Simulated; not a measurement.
# NiGe: magnetic states

This session on NiGe sets out to relax the cell, then find which magnetic order is lowest.

Method: DFT PBE, scalar-relativistic, plane waves, PAW for the base; runs at other levels say so in their headings and inputs.

1 further run of the same task is left out (for a known fault of the program).

## (1) The starting structure

The structure is trigonal, space group R-3m (No. 166). Conventional cell: a = 2.637 Å, b = 2.637 Å, c = 12.920 Å, α = 90.00°, β = 90.00°, γ = 120.00°. Around Ni (site symmetry -3m) lie 6 Ni at 2.64 Å and 6 Ge at 2.64 Å. Ge (site symmetry -3m) has 6 Ni at 2.64 Å and 6 Ge at 2.64 Å as nearest neighbours.

Structure file:

```
Ni Ge
1.0
     1.86489    1.86489    3.72978
     1.86489    3.72978    1.86489
     3.72978    1.86489    1.86489
Ni Ge
1 1
Direct
  0.00000 0.00000 0.00000
  0.50000 0.50000 0.50000
```

This is a hypothetical structure, made by putting the elements on a prototype's sites.

## (2) A first look at the start

The input, input.yaml:

```yaml
crystal:
  lattice:
    - [1.8648897864, 1.8648897864, 3.7297795728]
    - [1.8648897864, 3.7297795728, 1.8648897864]
    - [3.7297795728, 1.8648897864, 1.8648897864]
  atoms:
    - { symbol: Ni, position: [0.0, 0.0, 0.0], spin: 1.0 }
    - { symbol: Ge, position: [0.5, 0.5, 0.5] }
basis:
  ecutwfc: 420
kpoints:
  mp_grid: { grid: [6, 6, 6] }
hamiltonian:
  xc: pbe
scf:
  occupations: { method: gaussian, width: 0.1 }
  lower_state_search: "off"
output:
  forces: true
  stress: true
  eigenvalues: true
  populations: true
magnetization:
  spin_polarized: true
```

Launch:

```console
$ dft run input.yaml --threads 1 --pin off --max-ram 2560MiB --backend cpu --events-out ev --progress --plain --runs-dir out
```

Log (excerpt; [...] marks lines left out):

```text
Warning: RAYON_NUM_THREADS=1 ignored (pool sized by the plan → 1); use --threads N
[...]
Pseudopotentials: kind: paw
Pseudopotential: Ni, paw, valence charge 18, recommended cutoff 420 eV (normal), Ni.paw
Pseudopotential: Ge, paw, valence charge 14, recommended cutoff 420 eV (normal), Ge.paw
Functional definition: PBE
[...]
Crystal: 2 atoms, lattice volume = 25.943 Å³
Basis set: ecut = 420 eV, 525 PW (Γ), FFT grids on a1−a3, a2−a3, a3, exchange–correlation on 36×36×64 points (8 copies of the dense FFT grid, shifted against one another)
Bands: 21, of which v1, the nominal top of the filled ones, is band 16 counted from 1 (15 counted from 0)
Symmetry: 12 space group operations
Space group: R-3m (ITA 166), of the structure as read, at distance tolerance 3.0e-5 Å
Magnetic group: BNS 166.97 (UNI 1327), of the structure as read, at distance tolerance 3.0e-5 Å
[...]
WARN: the starting moments were not kept: the SCF closed with an absolute magnetisation of 9.5e-6 μB, where they sum to 1 μB in size (1 site). That is at most 0.1 of that sum. Measured as dr2_m measures the in/out step, that magnetisation stands 1.3e-10 eV from none, at or under the [...]
Spin contamination: 0.0000 ħ² per cell (⟨S²⟩ above its minimum at these occupations)
Per-site moments (μB) at R_I (Å): [(-6.032437597445415e-6, 1.0879078766564019), (-8.198793667499928e-7, 1.0879078766564019)]
Free energy (F): -10134.537090 eV
[...]
E sigma→0 (E₀):  -10134.534015 eV
Entropy (-TS):   -0.006149 eV (-3.075 meV/atom)
Fermi energy:    16.138564 eV
[...]
--- Forces (eV/Å), atoms counted from 1 ---
  atom   1  Ni    -0.00000000    -0.00000000    -0.00000000
  atom   2  Ge     0.00000000    -0.00000000     0.00000000
[...]
--- Stress (GPa, compression-positive) ---
        5.622430     -10.641853     -10.641853
      -10.641853       5.622430     -10.641853
      -10.641853     -10.641853       5.622430
  P = ⅓ Tr σ = 5.6224 GPa (56.224 kbar)
--- Band table (eV; the first three rows and the last of 64) ---
[... band rows left out ...]
[...]
--- Löwdin populations: 2 sites ---
  site symbol       q [e]    m [muB]
     0     Ni     17.5788    -0.0000
     1     Ge     14.2114    -0.0000
  spilling = 0.006557 (of n_electrons = 32.000000)
```

Run time: 4.7 s. Hardware: 1 thread of Intel Xeon at 2.70GHz, shared host; peak memory 0.33 GiB.

Site by site:

```csv
atom,Löwdin electrons
Ni1,17.58
Ge2,14.21
```

The Löwdin counts miss 0.21 of the 32 electrons, which the atomic orbitals do not span, so they are no charges.

From the probe: pressure 5.6 GPa, largest force 0.00 eV/Å, gap on this mesh none (metal). By this gap the next run takes a mesh of 18×18×18.

## (3) Relaxing cell and atoms

The input, input.yaml:

```yaml
crystal:
  lattice:
    - [1.8648897864, 1.8648897864, 3.7297795728]
    - [1.8648897864, 3.7297795728, 1.8648897864]
    - [3.7297795728, 1.8648897864, 1.8648897864]
  atoms:
    - { symbol: Ni, position: [0.0, 0.0, 0.0] }
    - { symbol: Ge, position: [0.5, 0.5, 0.5] }
basis:
  ecutwfc: 420
kpoints:
  mp_grid: { grid: [18, 18, 18] }
hamiltonian:
  xc: pbe
scf:
  occupations: { method: gaussian, width: 0.1 }
output:
  forces: true
  stress: true
  eigenvalues: true
relax:
  adjacent_minimum: "off"
  f_tol: 0.01
  max_steps: 80
  cell: { stress_tol: 0.05 }
```

Launch:

```console
$ dft run input.yaml --threads 1 --pin off --max-ram 2560MiB --backend cpu --events-out ev --progress --plain --runs-dir out
```

Log:

```text
Warning: RAYON_NUM_THREADS=1 ignored (pool sized by the plan → 1); use --threads N
basis.fft_grid_basis auto: the FFT boxes are laid along the combinations [[1, 0, -1], [0, 1, -1], [0, 0, 1]] of the cell's own vectors, 2.637, 2.637 and 4.568 Å long. The dense box has 18×18×32 points. Along the cell's own vectors, as sized, it would have 32×32×32, 3.16 times as many. Of the 12 symmetry operations that the crystal satisfies within crystal.symmetry.tolerance (time reversal apart; of a slab, those that keep its plane) the dense box along the cell's own vectors carries 12, and the one as laid loses 8 of those. basis.fft_grid_basis: typed keeps the cell's own vectors: state it where this run's energies or levels are differenced outside the engine with another run's, or held beside a run that keeps those vectors.
Engine: dft, x86_64-unknown-linux-gnu
[... 4 set-up lines as earlier in the session ...]
  parameter kappa = 0.804
  parameter beta = 0.06672455060314922
  exchange = pbe_x(kappa = kappa, mu = beta*pi^2/3)
  correlation = pbe_c(beta = beta)
Crystal: 2 atoms, lattice volume = 25.943 Å³
Basis set: ecut = 420 eV, 525 PW (Γ), FFT grids on a1−a3, a2−a3, a3, exchange–correlation on 36×36×64 points (8 copies of the dense FFT grid, shifted against one another)
Bands: 20, of which v1, the nominal top of the filled ones, is band 16 counted from 1 (15 counted from 0)
[... 2 set-up lines as earlier in the session ...]
k-points: 580 of 5832
Non-local potential: Ni, projectors of the file, l = 0: 3, l = 1: 2, l = 2: 3, l = 3: 1
Non-local potential: Ge, projectors of the file, l = 0: 2, l = 1: 2, l = 2: 3, l = 3: 1
PAW form: soft (Blöchl's): semilocal exchange-correlation on the pseudo side does not see the compensation charge
PAW one-centre angular grid: Ni, 590 points (default); XC on 64 Gauss nodes
PAW one-centre angular grid: Ge, 590 points (default); XC on 64 Gauss nodes
Initial density: superposition of atomic densities (neutral atoms: chi_scale 0, normalization atom), corrected by the library's trained network
Initial wavefunctions: pseudopotential atomic-orbital guess
Functional: x = pbe(κ = 0.804, μ = 0.2195149727645171), c = pbe(β = 0.06672455060314922)
SCF iter   1: F=—  HF=-10134.466673 eV  |F-HF|=—  |Δ(HF+E_count)|=         —  Δρ=4.68e-3  dr2=3.58e-3  ethr=1.77e-3  ⟨swp⟩=4.8  Hψ=45300  notcnv=0
preconditioner: auto → none  [metal: Δε(μ)=0.001 eV  Ē_g=17.723 eV  σ=0.100 eV  W_gap=0.00  n_scr=8 (ndim 8)  ℏωp=35.7 eV  f_vac=0.000  D(μ)=1.20/eV (n_scr^D=8)  sad-step TF]
SCF iter   2: F=—  HF=-10134.466405 eV  |F-HF|=—  |Δ(HF+E_count)|=   2.68e-4  Δρ=1.46e-3  dr2=7.19e-4  ethr=1.12e-5  ⟨swp⟩=2.3  Hψ=24224  notcnv=0
SCF iter   3: F=—  HF=-10134.466235 eV  |F-HF|=—  |Δ(HF+E_count)|=   1.70e-4  Δρ=6.18e-4  dr2=3.47e-5  ethr=2.25e-6  ⟨swp⟩=2.0  Hψ=14617  notcnv=0
SCF iter   4: F=—  HF=-10134.466218 eV  |F-HF|=—  |Δ(HF+E_count)|=   1.73e-5  Δρ=1.71e-4  dr2=5.57e-6  ethr=1.08e-7  ⟨swp⟩=2.0  Hψ=20386  notcnv=0
SCF iter   5: F=—  HF=-10134.466218 eV  |F-HF|=—  |Δ(HF+E_count)|=   6.13e-7  Δρ=4.32e-5  dr2=2.55e-7  ethr=1.74e-8  ⟨swp⟩=2.0  Hψ=18219  notcnv=0
SCF iter   6: F=-10134.466218 eV  HF=-10134.466218 eV  |F-HF|=9.33e-9  |Δ(HF+E_count)|=   1.27e-7  Δρ=1.93e-5  dr2=3.67e-8  ethr=3.13e-10  ⟨swp⟩=5.1  Hψ=51223  notcnv=0
SCF 1 converged in 6 iterations: F = -10134.466218 eV  dr2 = 3.67e-8
relax step   1: F+E_penalty+E_count = -10134.46621767 eV  Δ(F+E_penalty+E_count) = +0.000e0 eV  max|allowed force component| = 1.430e-28 eV/Å  Δτ_max = 0.0000 Å  P = +5.404 GPa  Ω = 25.943 Å³  (6 SCF iters, dr2 threshold 1.00e-7 eV, accepted)
Crystal: 2 atoms, lattice volume = 26.539 Å³
Basis set: ecut = 420 eV, 529 PW (Γ), FFT grids on a1−a3, a2−a3, a3, exchange–correlation on 36×36×64 points (8 copies of the dense FFT grid, shifted against one another)
Initial density: handed on by an earlier stage of this run
Initial wavefunctions: those handed on with the density
iter 1 solved again at ethr=2.68e-5 eV; its pass at ethr=3.10e-3 eV (dr2=8.56e-3 eV) is discarded
SCF iter   1: F=—  HF=-10134.736929 eV  |F-HF|=—  |Δ(HF+E_count)|=         —  Δρ=7.44e-3  dr2=8.98e-3  ethr=2.68e-5  ⟨swp⟩=2.0  Hψ=75703  notcnv=0
preconditioner: auto → none  [metal: Δε(μ)=0.005 eV  Ē_g=17.628 eV  σ=0.100 eV  W_gap=0.03  n_scr=8 (ndim 8)  ℏωp=35.3 eV  f_vac=0.000  D(μ)=1.24/eV (n_scr^D=14)]
SCF iter   2: F=—  HF=-10134.735013 eV  |F-HF|=—  |Δ(HF+E_count)|=   1.92e-3  Δρ=3.29e-3  dr2=1.59e-3  ethr=2.68e-5  ⟨swp⟩=1.0  Hψ=11600  notcnv=0
SCF iter   3: F=—  HF=-10134.734760 eV  |F-HF|=—  |Δ(HF+E_count)|=   2.53e-4  Δρ=3.61e-4  dr2=1.46e-5  ethr=4.98e-6  ⟨swp⟩=2.1  Hψ=15485  notcnv=0
SCF iter   4: F=—  HF=-10134.734726 eV  |F-HF|=—  |Δ(HF+E_count)|=   3.38e-5  Δρ=1.58e-4  dr2=2.98e-6  ethr=4.56e-8  ⟨swp⟩=2.0  Hψ=20955  notcnv=0
SCF iter   5: F=—  HF=-10134.734726 eV  |F-HF|=—  |Δ(HF+E_count)|=   6.10e-8  Δρ=4.07e-5  dr2=1.42e-7  ethr=9.31e-9  ⟨swp⟩=2.8  Hψ=19650  notcnv=0
SCF iter   6: F=-10134.734726 eV  HF=-10134.734726 eV  |F-HF|=4.03e-8  |Δ(HF+E_count)|=   1.02e-7  Δρ=1.95e-5  dr2=6.44e-8  ethr=4.45e-10  ⟨swp⟩=6.5  Hψ=54642  notcnv=0
SCF 2 converged in 6 iterations: F = -10134.734726 eV  dr2 = 6.44e-8
relax step   2: F+E_penalty+E_count = -10134.73472552 eV  Δ(F+E_penalty+E_count) = -2.685e-1 eV  max|allowed force component| = 2.682e-29 eV/Å  Δτ_max = 0.0000 Å  P = +0.061 GPa  Ω = 26.539 Å³  energy of the carried Pulay correction = -1.562e-4 eV  (6 SCF iters, dr2 threshold 2.00e-7 eV, accepted)
Crystal: 2 atoms, lattice volume = 25.915 Å³
Basis set: ecut = 420 eV, 511 PW (Γ), FFT grids on a1−a3, a2−a3, a3, exchange–correlation on 36×36×64 points (8 copies of the dense FFT grid, shifted against one another)
iter 1 solved again at ethr=2.51e-5 eV; its pass at ethr=3.10e-3 eV (dr2=8.04e-3 eV) is discarded
SCF iter   1: F=—  HF=-10134.835705 eV  |F-HF|=—  |Δ(HF+E_count)|=         —  Δρ=6.32e-3  dr2=8.49e-3  ethr=2.51e-5  ⟨swp⟩=2.0  Hψ=77854  notcnv=0
preconditioner: auto → none  [metal: Δε(μ)=0.011 eV  Ē_g=17.832 eV  σ=0.100 eV  W_gap=0.06  n_scr=8 (ndim 8)  ℏωp=35.7 eV  f_vac=0.000  D(μ)=1.32/eV (n_scr^D=14)]
SCF iter   2: F=—  HF=-10134.834207 eV  |F-HF|=—  |Δ(HF+E_count)|=   1.50e-3  Δρ=3.11e-3  dr2=1.68e-3  ethr=2.51e-5  ⟨swp⟩=1.0  Hψ=11752  notcnv=0
SCF iter   3: F=—  HF=-10134.834012 eV  |F-HF|=—  |Δ(HF+E_count)|=   1.95e-4  Δρ=3.80e-4  dr2=1.75e-5  ethr=5.25e-6  ⟨swp⟩=2.2  Hψ=15348  notcnv=0
SCF iter   4: F=—  HF=-10134.833988 eV  |F-HF|=—  |Δ(HF+E_count)|=   2.35e-5  Δρ=1.29e-4  dr2=2.13e-6  ethr=5.47e-8  ⟨swp⟩=2.5  Hψ=21755  notcnv=0
SCF iter   5: F=—  HF=-10134.833988 eV  |F-HF|=—  |Δ(HF+E_count)|=   2.31e-7  Δρ=4.25e-5  dr2=2.10e-7  ethr=6.66e-9  ⟨swp⟩=2.0  Hψ=19681  notcnv=0
SCF iter   6: F=-10134.833988 eV  HF=-10134.833988 eV  |F-HF|=1.94e-8  |Δ(HF+E_count)|=   4.56e-8  Δρ=1.24e-5  dr2=2.11e-8  ethr=6.25e-10  ⟨swp⟩=6.8  Hψ=56071  notcnv=0
SCF 3 converged in 6 iterations: F = -10134.833988 eV  dr2 = 2.11e-8
relax step   3: F+E_penalty+E_count = -10134.83398786 eV  Δ(F+E_penalty+E_count) = -9.926e-2 eV  max|allowed force component| = 8.415e-29 eV/Å  Δτ_max = 0.0000 Å  P = +3.538 GPa  Ω = 25.915 Å³  energy of the carried Pulay correction = +8.142e-5 eV  (6 SCF iters, dr2 threshold 2.00e-7 eV, accepted)
[... 11 lines left out ...]
relax step   4: F+E_penalty+E_count = -10134.86585176 eV  Δ(F+E_penalty+E_count) = -3.186e-2 eV  max|allowed force component| = 4.418e-29 eV/Å  Δτ_max = 0.0000 Å  P = +1.678 GPa  Ω = 26.390 Å³  energy of the carried Pulay correction = -5.435e-5 eV  (6 SCF iters, dr2 threshold 2.00e-7 eV, accepted)
[... 12 lines left out ...]
relax step   5: F+E_penalty+E_count = -10134.86792911 eV  Δ(F+E_penalty+E_count) = -2.077e-3 eV  max|allowed force component| = 5.680e-29 eV/Å  Δτ_max = 0.0000 Å  P = -0.130 GPa  Ω = 26.755 Å³  energy of the carried Pulay correction = -1.695e-4 eV  (6 SCF iters, dr2 threshold 2.00e-7 eV, accepted)
[... 13 lines left out ...]
relax step   6: F+E_penalty+E_count = -10134.86794739 eV  Δ(F+E_penalty+E_count) = -1.828e-5 eV  max|allowed force component| = 7.363e-30 eV/Å  Δτ_max = 0.0000 Å  P = -0.001 GPa  Ω = 26.730 Å³  energy of the carried Pulay correction = -1.615e-4 eV  (6 SCF iters, dr2 threshold 4.28e-8 eV, accepted)
[... 13 lines left out ...]
relax step   7: F+E_penalty+E_count = -10134.87087533 eV  Δ(F+E_penalty+E_count) = -2.928e-3 eV  max|allowed force component| = 5.259e-30 eV/Å  Δτ_max = 0.0000 Å  P = +0.344 GPa  Ω = 26.730 Å³  stress off target by 5.10e-1 GPa  SCF on the basis re-selected at this cell (its energy is not comparable with the rows above)  (8 SCF iters)
[... 13 lines left out ...]
relax step   8: F+E_penalty+E_count = -10134.87106409 eV  Δ(F+E_penalty+E_count) = -1.888e-4 eV  max|allowed force component| = 1.430e-28 eV/Å  Δτ_max = 0.0000 Å  P = +0.042 GPa  Ω = 26.810 Å³  energy of the carried Pulay correction = -2.917e-5 eV  (6 SCF iters, dr2 threshold 2.00e-7 eV, accepted)
[... 13 lines left out ...]
relax step   9: F+E_penalty+E_count = -10134.87106306 eV  Δ(F+E_penalty+E_count) = +1.029e-6 eV  max|allowed force component| = 2.104e-29 eV/Å  Δτ_max = 0.0000 Å  P = +0.000 GPa  Ω = 26.821 Å³  energy of the carried Pulay correction = -3.329e-5 eV  (6 SCF iters, dr2 threshold 9.23e-9 eV, accepted)
iter 1 solved again at ethr=1.12e-8 eV; its pass at ethr=3.10e-3 eV (dr2=3.58e-6 eV) is discarded
SCF iter   1: F=—  HF=-10134.871104 eV  |F-HF|=—  |Δ(HF+E_count)|=         —  Δρ=5.22e-6  dr2=1.25e-9  ethr=1.12e-8  ⟨swp⟩=3.0  Hψ=80559  notcnv=0
SCF iter   2: F=—  HF=-10134.871095 eV  |F-HF|=—  |Δ(HF+E_count)|=   9.80e-6  Δρ=4.54e-6  dr2=2.85e-9  ethr=3.91e-12  ⟨swp⟩=2.2  Hψ=21080  notcnv=0
SCF iter   3: F=—  HF=-10134.871095 eV  |F-HF|=—  |Δ(HF+E_count)|=  1.24e-10  Δρ=9.93e-7  dr2=1.44e-10  ethr=3.91e-12  ⟨swp⟩=2.0  Hψ=18207  notcnv=0
SCF iter   4: F=—  HF=-10134.871095 eV  |F-HF|=—  |Δ(HF+E_count)|=  4.18e-11  Δρ=4.96e-7  dr2=3.86e-11  ethr=1.00e-12  ⟨swp⟩=2.0  Hψ=18543  notcnv=0
iter 5 did not close the SCF: its close was put off for the readings that it lacked (scf_convergence_deferred on its scf_iter line)
SCF iter   5: F=-10134.871095 eV  HF=-10134.871095 eV  |F-HF|=3.64e-12  |Δ(HF+E_count)|=  1.82e-12  Δρ=1.60e-7  dr2=4.99e-12  ethr=1.00e-12  ⟨swp⟩=1.0  Hψ=11600  notcnv=0
iter 6 did not close the SCF: its close was put off for the readings that it lacked (scf_convergence_deferred on its scf_iter line)
SCF iter   6: F=-10134.871095 eV  HF=-10134.871095 eV  |F-HF|=1.82e-12  |Δ(HF+E_count)|=  1.82e-12  Δρ=6.18e-8  dr2=9.69e-13  ethr=1.00e-12  ⟨swp⟩=1.0  Hψ=11600  notcnv=0
iter 7 did not close the SCF: its close was put off for the readings that it lacked (scf_convergence_deferred on its scf_iter line)
SCF iter   7: F=-10134.871095 eV  HF=-10134.871095 eV  |F-HF|=0.00e0  |Δ(HF+E_count)|=  1.82e-12  Δρ=7.67e-9  dr2=2.40e-14  ethr=1.00e-12  ⟨swp⟩=1.0  Hψ=11600  notcnv=0
iter 8 did not close the SCF: its close was put off for the readings that it lacked (scf_convergence_deferred on its scf_iter line)
SCF iter   8: F=-10134.871095 eV  HF=-10134.871095 eV  |F-HF|=3.64e-12  |Δ(HF+E_count)|=    0.00e0  Δρ=3.76e-9  dr2=3.05e-15  ethr=1.00e-12  ⟨swp⟩=1.0  Hψ=11600  notcnv=0
SCF iter   9: F=-10134.871095 eV  HF=-10134.871095 eV  |F-HF|=3.64e-12  |Δ(HF+E_count)|=    0.00e0  Δρ=7.19e-10  dr2=1.39e-16  ethr=1.00e-12  ⟨swp⟩=2.0  Hψ=34649  notcnv=0
SCF 10 converged in 9 iterations: F = -10134.871095 eV  dr2 = 1.39e-16
relax step  10: F+E_penalty+E_count = -10134.87109461 eV  Δ(F+E_penalty+E_count) = -3.155e-5 eV  max|allowed force component| = 1.420e-29 eV/Å  Δτ_max = 0.0000 Å  P = -0.004 GPa  Ω = 26.821 Å³  stress off target by 4.05e-3 GPa  SCF on the basis re-selected at this cell (its energy is not comparable with the rows above)  (9 SCF iters)
basis re-selected at this cell: Δ(F+E_penalty+E_count) = -3.155e-5 eV, ΔP = -0.004 GPa vs the last step (what re-selecting the basis moved, of the pressure what is left beyond the Pulay correction that the steps carried, after the strain that the cell walked since its last selection, with what the two solves' SCF thresholds leave and, on support functions, any second-order correction that the steps lacked; it is no measure of the basis error at this ecutwfc). This SCF's stress stands 4.05e-3 GPa from its target on what of the cell is left free (relax.cell.stress_tol is 5.00e-2 GPa) and its largest allowed force component is 1.42e-29 eV/Å (relax.f_tol is 1.00e-2 eV/Å): within both
SCF converged after 9 iterations
Free energy (F): -10134.871095 eV
Harris-Foulkes:  -10134.871095 eV  (|F-HF|=3.64e-12)
Internal energy: -10134.863005 eV  (E = F + TS)
E sigma→0 (E₀):  -10134.867050 eV
Entropy (-TS):   -0.008090 eV (-4.045 meV/atom)
Fermi energy:    15.558306 eV
--- Per-component energies (eV) ---
  E_band       = -384.371843
  E_kinetic    = 396.535085
  E_local      = -5739.493096  (includes V_loc(G=0)·N_el)
  E_nonlocal   = 1059.077545
  E_hartree    = 2460.416963
  E_xc         = -160.728771
  E_vxc        = -174.494937  (∫ρ·V_xc dr)
  E_paw        = -3654.351860  (= ΣΔE_a)
  E_vpaw       = -846.831090  (= ΣTr[D̂ρ^β])
  E_aug_tail   = 0.000724  (compensation charges beyond the density's cutoff)
  E_ewald      = -4496.319596
  E_smearing   = -0.008090  (= −TS)
  E_closure    = 0.000000  (closes the sum)
  Σ components = -10134.871095   (vs F -10134.871095, Δ=0.00e0)
--- Forces (eV/Å), atoms counted from 1 ---
  atom   1  Ni     0.00000000     0.00000000    -0.00000000
  atom   2  Ge    -0.00000000     0.00000000    -0.00000000
  max |Σ_I F_I| component: 2.21e-29 eV/Å
--- Stress (GPa, compression-positive) ---
       -0.003688      -0.000182      -0.000182
       -0.000182      -0.003688      -0.000182
       -0.000182      -0.000182      -0.003688
  P = ⅓ Tr σ = -0.0037 GPa (-0.037 kbar)
--- Band table (eV; the first three rows and the last of 580) ---
  k-point 0: bands = ["-87.5790", "-48.1903", "-47.8813", "-47.8813", "-9.2246", "-9.2246", "-9.1410", "-9.0762", "-9.0762", "2.2752", "12.1547", "12.8943", "13.7847", "13.7847", "14.0481", "14.0481", "18.1764", "24.3416", "24.3416", "30.4597"]
  k-point 1: bands = ["-87.5789", "-48.1902", "-47.8823", "-47.8815", "-9.2254", "-9.2208", "-9.1384", "-9.0783", "-9.0766", "2.3538", "12.1607", "12.8269", "13.7820", "13.8099", "14.0330", "14.1758", "18.2293", "23.6931", "24.1730", "29.1459"]
  k-point 2: bands = ["-87.5786", "-48.1899", "-47.8853", "-47.8823", "-9.2280", "-9.2095", "-9.1306", "-9.0845", "-9.0779", "2.5893", "12.1493", "12.7440", "13.7203", "13.8758", "13.9970", "14.5060", "18.3999", "22.1813", "23.7559", "28.0337"]
  k-point 579: bands = ["-87.5789", "-48.1909", "-47.8813", "-47.8813", "-9.2235", "-9.2235", "-9.1342", "-9.0726", "-9.0726", "3.5015", "7.7316", "13.2204", "13.6595", "13.6595", "14.0690", "14.0690", "25.0034", "25.0034", "27.5769", "28.4581"]
--- Relaxed structure (8 steps of the walk, 8 accepted, 2 SCFs on fresh bases) ---
  F+E_penalty+E_count = -10134.87109461 eV   max|allowed force component| = 1.420e-29 eV/Å   (the final SCF, on the basis selected at the relaxed cell)
  cell:  # Å, volume = 26.8215 Å³
    - [1.5068938139598729, 1.5068938139598727, 3.5312425041950273]
    - [1.5068938139598729, 3.531242504195027, 1.5068938139598727]
    - [3.531242504195027, 1.5068938139598729, 1.5068938139598727]
  atoms:
    - { symbol: Ni, position: [5.524834797259929e-35, -1.3736342443067585e-34, 2.3664026191709206e-34] }
    - { symbol: Ge, position: [0.5, 0.5, 0.5000000000000001] }
```

It took 2.7 min on 1 thread of Intel Xeon at 2.70GHz, shared host; peak memory 0.6 GiB.

The steps of the relaxation:

| step | energy from step 1 (eV/cell) | largest force component (eV/Å) | pressure (GPa) | volume (Å³) |
| --- | --- | --- | --- | --- |
| 1 | 0.0000 | 0.0000 | 5.40 | 25.94 |
| 2 | -0.2685 | 0.0000 | 0.06 | 26.54 |
| 3 | -0.3678 | 0.0000 | 3.54 | 25.92 |
| 4 | -0.3996 | 0.0000 | 1.68 | 26.39 |
| 5 | -0.4017 | 0.0000 | -0.13 | 26.75 |
| 6 | -0.4017 | 0.0000 | 0.00 | 26.73 |
| 7 | -0.4047 | 0.0000 | 0.34 | 26.73 |
| 8 | -0.4048 | 0.0000 | 0.04 | 26.81 |
| 9 | -0.4048 | 0.0000 | 0.00 | 26.82 |
| 10 | -0.4049 | 0.0000 | 0.00 | 26.82 |

Step 1 is the start. Steps 7, 10 each repeat the geometry before them on a plane-wave basis chosen anew, so the energy can jump there without any move.

Lengths and angles in the start's conventional setting:

|  | before | after | change |
| --- | --- | --- | --- |
| a (Å) | 2.637 | 2.863 | +8.6 % |
| b (Å) | 2.637 | 2.863 | +8.6 % |
| c (Å) | 12.920 | 11.336 | -12.3 % |
| volume (Å³/atom) | 12.97 | 13.41 | +3.4 % |
| shortest distance (Å) | 2.637 | 2.510 | -4.8 % |
| space group (0.01 Å) | R-3m | R-3m | same |

Forces and stress were held to the start's 12 operations: a distortion of lower symmetry was not tested.

(Continued in part 2 of 3.)
